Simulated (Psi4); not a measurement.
# UPBE0/def2-SVP run of SiClOF2 (SMILES [O][Si](F)(F)Cl)

What is the vertical doublet–quartet gap of SiClOF2 at UPBE0/def2-SVP? 

The calculation is run with Psi4 1.11.

8 further runs of the same task are left out: 7 that didn't finish, 1 set aside as unsound or not needed.

### Step 1. The system as given

SiClOF2: 5 atoms, total charge 0, spin state doublet. SMILES: `[O][Si](F)(F)Cl`. The shape is that of a PBE0-D4/def2-TZVP optimisation.

Bond lengths: O1–Si2 1.641 Å, Si2–F3 1.569 Å, Si2–F4 1.569 Å, Si2–Cl5 2.005 Å. Angles: O1–Si2–F3 112.3°, O1–Si2–F4 112.3°, O1–Si2–Cl5 102.8°, F3–Si2–F4 106.3°, F3–Si2–Cl5 111.7°, F4–Si2–Cl5 111.7°.

### Step 2. The energy at UPBE0/def2-SVP

job.py reads:

```python
import psi4

psi4.set_memory('2200 MB')
psi4.set_num_threads(1)
psi4.set_output_file('clf2osi.out', False)

m = psi4.geometry("""
0 2
O     -0.32711159     0.09202966     3.06589166
Si     0.13417055    -0.17423275     0.01058247
F     -0.70789141    -2.82192802    -1.02555437
F      2.98897981     0.14059562    -0.72546586
Cl    -1.99385003     2.62426267    -1.40368857
units bohr
symmetry c1
no_reorient
no_com
""")

options = {'basis': 'def2-SVP', 'reference': 'uks', 'puream': True, 'e_convergence': 1e-09, 'd_convergence': 1e-08, 'scf_type': 'pk', 'dft_radial_points': 99, 'dft_spherical_points': 590, 'maxiter': 100}
psi4.set_options(options)

e_tot, wfn = psi4.energy("pbe0", return_wfn=True)
psi4.oeprop(wfn, "WIBERG_LOWDIN_INDICES", "DIPOLE", "MAYER_INDICES", title="PBE0")
print(f'total energy {e_tot:.8f} hartree = {e_tot * 27.211386:.5f} eV')
```

On the command line:

```sh
$ python job.py
```

clf2osi.out:

```text
[...]
  Running in c1 symmetry.
[...]
  Nuclear repulsion =  309.297036903644539
[...]
  Multiplicity = 2
[...]
  Nalpha       = 29
  Nbeta        = 28
[...]
    Number of basis functions: 78
[...]
   @UKS iter   1: -1023.28828076155037   -1.60530e-02   1.14269e-02 ADIIS/DIIS
[...]
   @UKS iter  17: -1023.73505057425916   -2.16005e-12   4.47980e-09 DIIS
[...]
   @S^2 Observed:                7.528838578E-01
[...]
    Orbital Energies [Eh]
    ---------------------
    Alpha Occupied:
       1A   -101.721363     2A    -66.390829     3A    -24.804610
       4A    -24.804539     5A    -19.303623     6A     -9.574768
       7A     -7.313686     8A     -7.308052     9A     -7.306781
      10A     -5.470910    11A     -3.809753    12A     -3.809443
      13A     -3.808283    14A     -1.255413    15A     -1.232507
      16A     -1.051911    17A     -0.896657    18A     -0.609447
      19A     -0.548495    20A     -0.535193    21A     -0.520572
      22A     -0.491023    23A     -0.485004    24A     -0.470911
      25A     -0.458512    26A     -0.437837    27A     -0.404113
      28A     -0.383387    29A     -0.380413
    Alpha Virtual:
[...]
  @UKS Final Energy: -1023.73505057425916
   => Energetics <=
    Nuclear Repulsion Energy =            309.2970369036445391
    One-Electron Energy =               -2033.5550279112217140
    Two-Electron Energy =                 759.7057003222339517
    DFT Exchange-Correlation Energy =     -59.1827598889159674
    Empirical Dispersion Energy =           0.0000000000000000
    VV10 Nonlocal Energy =                  0.0000000000000000
    Total Energy =                      -1023.7350505742591622
[...]
 Multipole Moments:
 ------------------------------------------------------------------------------------
     Multipole            Electronic (a.u.)      Nuclear  (a.u.)        Total (a.u.)
 ------------------------------------------------------------------------------------
 L = 1.  Multiply by 2.5417464519 to convert [e a0] to [Debye]
 Dipole X            :         14.0218487          -14.1041599           -0.0823112
 Dipole Y            :        -18.6542519           18.7774526            0.1232007
 Dipole Z            :         14.7492982          -14.9465999           -0.1973017
 Magnitude           :                                                    0.2467418
[...]
```

The script printed:

```text
total energy -1023.73505057 hartree = -27857.24962 eV
```

Run time: 20 s. Hardware: 1 thread of AMD EPYC 7R43 (Zen 3), shared host; peak memory 0.75 GiB.

### Step 3. The quartet

input.json reads:

```json
{
  "schema_name": "qcschema_input",
  "schema_version": 1,
  "molecule": {
    "schema_name": "qcschema_molecule",
    "schema_version": 2,
    "symbols": ["O", "Si", "F", "F", "Cl"],
    "geometry": [-0.32711159, 0.09202966, 3.06589166, 0.13417055, -0.17423275, 0.01058247, -0.70789141, -2.82192802, -1.02555437, 2.98897981, 0.14059562, -0.72546586, -1.99385003, 2.62426267, -1.40368857],
    "molecular_charge": 0,
    "molecular_multiplicity": 4,
    "fix_symmetry": "c1"
  },
  "driver": "energy",
  "model": {
    "method": "pbe0",
    "basis": "def2-SVP"
  },
  "keywords": {
    "reference": "uks",
    "puream": true,
    "e_convergence": 1e-09,
    "d_convergence": 1e-08,
    "scf_type": "pk",
    "dft_radial_points": 99,
    "dft_spherical_points": 590,
    "maxiter": 100
  }
}
```

On the command line:

```sh
$ psi4 --qcschema input.json -n 1 --memory 2200MB
```

stdout:

```text
[...]
  Running in c1 symmetry.
[...]
  Nuclear repulsion =  309.297036903644539
[...]
  Multiplicity = 4
[...]
  Nalpha       = 30
  Nbeta        = 27
[...]
    Number of basis functions: 78
[...]
   @UKS iter   1: -1022.66678119831943    6.05447e-01   1.36108e-02 ADIIS/DIIS
[...]
   @UKS iter  23: -1023.41281973927676   -1.36424e-12   1.72515e-09 DIIS
[...]
   @S^2 Observed:                3.759314975E+00
[...]
    Orbital Energies [Eh]
    ---------------------
    Alpha Occupied:
       1A   -101.756805     2A    -66.330354     3A    -24.770886
       4A    -24.770819     5A    -19.395286     6A     -9.612135
       7A     -7.355373     8A     -7.345802     9A     -7.341212
      10A     -5.421971    11A     -3.758449    12A     -3.758176
      13A     -3.757352    14A     -1.227134    15A     -1.203717
      16A     -1.136944    17A     -0.939593    18A     -0.611252
      19A     -0.566596    20A     -0.548383    21A     -0.535592
      22A     -0.512100    23A     -0.495040    24A     -0.470978
      25A     -0.460787    26A     -0.456216    27A     -0.439011
      28A     -0.435547    29A     -0.409661    30A     -0.049587
    Alpha Virtual:
[...]
  @UKS Final Energy: -1023.41281973927676
   => Energetics <=
    Nuclear Repulsion Energy =            309.2970369036445391
    One-Electron Energy =               -2033.3338974405289719
    Two-Electron Energy =                 759.7865387410840867
    DFT Exchange-Correlation Energy =     -59.1624979434764384
    Empirical Dispersion Energy =           0.0000000000000000
    VV10 Nonlocal Energy =                  0.0000000000000000
    Total Energy =                      -1023.4128197392767561
[...]
 Multipole Moments:
 ------------------------------------------------------------------------------------
     Multipole            Electronic (a.u.)      Nuclear  (a.u.)        Total (a.u.)
 ------------------------------------------------------------------------------------
 L = 1.  Multiply by 2.5417464519 to convert [e a0] to [Debye]
 Dipole X            :         -0.0100686           -0.5221094           -0.5321780
 Dipole Y            :          0.1057095            0.5355367            0.6412462
 Dipole Z            :         -0.9185381            1.1473129            0.2287748
 Magnitude           :                                                    0.8641458
[...]
```

The result, in JSON:

```text
{
 "driver": "energy",
 "model": {
  "method": "pbe0",
  "basis": "def2-SVP"
 },
 "success": true,
 "return_result": -1023.4128197392768,
 "properties": {
  "calcinfo_nbasis": 78,
  "calcinfo_nmo": 78,
  "calcinfo_nalpha": 30,
  "calcinfo_nbeta": 27,
  "calcinfo_natom": 5,
  "nuclear_repulsion_energy": 309.29703690364454,
  "return_energy": -1023.4128197392768,
  "scf_one_electron_energy": -2033.333897440529,
  "scf_two_electron_energy": 759.7865387410841,
  "scf_xc_energy": -59.16249794347644,
  "scf_dipole_moment": [-0.5321780041264279, 0.6412461821486344, 0.22877480447572274],
  "scf_total_energy": -1023.4128197392768,
  "scf_iterations": 23
 }
}
```

Wall time 26 s (1 thread of AMD EPYC 7R43 (Zen 3), shared host); peak memory 0.75 GiB.

### Step 4. Results

At UPBE0/def2-SVP:

| quantity | value |
| --- | --- |
| doublet: total energy | -1023.73505 Eh |
| doublet: dipole moment | 0.63 D |
| doublet: HOMO energy (highest over α and β) | -10.02 eV |
| doublet: LUMO energy (lowest over α and β) | -5.63 eV |
| doublet: ⟨S²⟩ | 0.753 |
| quartet: total energy | -1023.41282 Eh |
| quartet: dipole moment | 2.20 D |
| quartet: HOMO energy (highest over α and β) | -1.35 eV |
| quartet: ⟨S²⟩ | 3.759 |
| vertical energy of the quartet above the doublet | 8.768 eV |

**Reading.** At this shape the quartet lies 8.77 eV (202 kcal/mol) above the doublet.
